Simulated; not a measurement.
# CsAu3: one candidate structure

Where does CsAu3 go from the start given, Ni3Sn (D0_19) type (P6_3/mmc, No. 194)?

Computed with an electronic-structure code (DFT PBE, scalar-relativistic, plane waves, PAW, unless a step's input says otherwise).

## Step 1: The system as given

Symmetry: P6_3/mmc, No. 194, hexagonal system. Conventional cell: a = 6.649 Å, b = 6.649 Å, c = 5.337 Å, α = 90.00°, β = 90.00°, γ = 120.00°. Cs (site symmetry -6m2) is surrounded by 12 Au at 3.28 to 3.32 Å. Au (site symmetry mm2) is surrounded by 4 Cs at 3.28 to 3.32 Å and 8 Au at 3.29 to 3.33 Å.

Coordinates:

```
CELL_PARAMETERS angstrom
6.64868 0.00000 0.00000
-3.32434 5.75793 0.00000
0.00000 0.00000 5.33660
ATOMIC_POSITIONS crystal
Cs 0.33333 0.66667 0.25000
Cs 0.66667 0.33333 0.75000
Au 0.83300 0.66600 0.25000
Au 0.16700 0.83300 0.75000
Au 0.33400 0.16700 0.25000
Au 0.16700 0.33400 0.75000
Au 0.83300 0.16700 0.25000
Au 0.66600 0.83300 0.75000
```

This is candidate A: Ni3Sn (D0_19) type (P6_3/mmc, No. 194).

## Step 2: Probe: one point at the start (candidate A)

input.yaml

```yaml
crystal:
  lattice:
    - [6.6486847898, 0.0, 0.0]
    - [-3.3243423949, 5.7579299297, 0.0]
    - [0.0, 0.0, 5.3365953848]
  atoms:
    - { symbol: Cs, position: [0.3333333333, 0.6666666667, 0.25] }
    - { symbol: Cs, position: [0.6666666667, 0.3333333333, 0.75] }
    - { symbol: Au, position: [0.833, 0.666, 0.25] }
    - { symbol: Au, position: [0.167, 0.833, 0.75] }
    - { symbol: Au, position: [0.334, 0.167, 0.25] }
    - { symbol: Au, position: [0.167, 0.334, 0.75] }
    - { symbol: Au, position: [0.833, 0.167, 0.25] }
    - { symbol: Au, position: [0.666, 0.833, 0.75] }
basis:
  ecutwfc: 420
kpoints:
  mp_grid: { grid: [3, 3, 4] }
hamiltonian:
  xc: pbe
scf:
  occupations: { method: gaussian, width: 0.1 }
  lower_state_search: "off"
output:
  forces: true
  stress: true
  eigenvalues: true
```

Launch:

```sh
dft run input.yaml --threads 1 --pin off --max-ram 2560MiB --backend cpu --events-out ev --progress --plain --runs-dir out
```

Log (excerpt; [...] marks lines left out):

```text
Warning: RAYON_NUM_THREADS=1 ignored (pool sized by the plan → 1); use --threads N
[...]
Pseudopotentials: kind: paw
Pseudopotential: Cs, paw, valence charge 9, recommended cutoff 420 eV (normal), Cs.paw
Pseudopotential: Au, paw, valence charge 19, recommended cutoff 420 eV (normal), Au.paw
Functional definition: PBE
[...]
Crystal: 8 atoms, lattice volume = 204.299 Å³
Basis set: ecut = 420 eV, 3977 PW (Γ), exchange–correlation on 90×90×72 points (8 copies of the dense FFT grid, shifted against one another)
Bands: 80, of which v1, the nominal top of the filled ones, is band 66 counted from 1 (65 counted from 0)
Symmetry: 24 space group operations
Space group: P63/mmc (ITA 194), of the structure as read, at distance tolerance 5.9e-5 Å
[...]
Entropy (-TS):   -0.028469 eV (-3.559 meV/atom)
Fermi energy:    12.241309 eV
[...]
--- Forces (eV/Å), atoms counted from 1 ---
  atom   1  Cs     0.00000000     0.00000000     0.00000000
  atom   2  Cs     0.00000000    -0.00000000     0.00000000
  atom   3  Au    -0.00000000     0.71052662     0.00000000
  atom   4  Au    -0.61533410     0.35526331     0.00000000
  atom   5  Au    -0.61533410    -0.35526331     0.00000000
  atom   6  Au     0.00000000    -0.71052662     0.00000000
  atom   7  Au     0.61533410    -0.35526331     0.00000000
  atom   8  Au     0.61533410     0.35526331     0.00000000
[...]
--- Stress (GPa, compression-positive) ---
       -0.653767       0.000000       0.000000
       -0.000000      -0.653767       0.000000
        0.000000       0.000000       4.403563
  P = ⅓ Tr σ = 1.0320 GPa (10.320 kbar)
--- Band table (eV; the first three rows and the last of 9) ---
[...]
```

Run time: 6 s. Hardware: 1 thread of Intel Xeon Platinum 8488C (Sapphire Rapids), shared host; peak memory 0.52 GiB.

From the probe: pressure 1.0 GPa, largest force 0.71 eV/Å, gap on this mesh none (metal). With stress or forces this large, a rough relaxation on a coarse mesh goes ahead of the careful one.

[end of part 1 of 4]
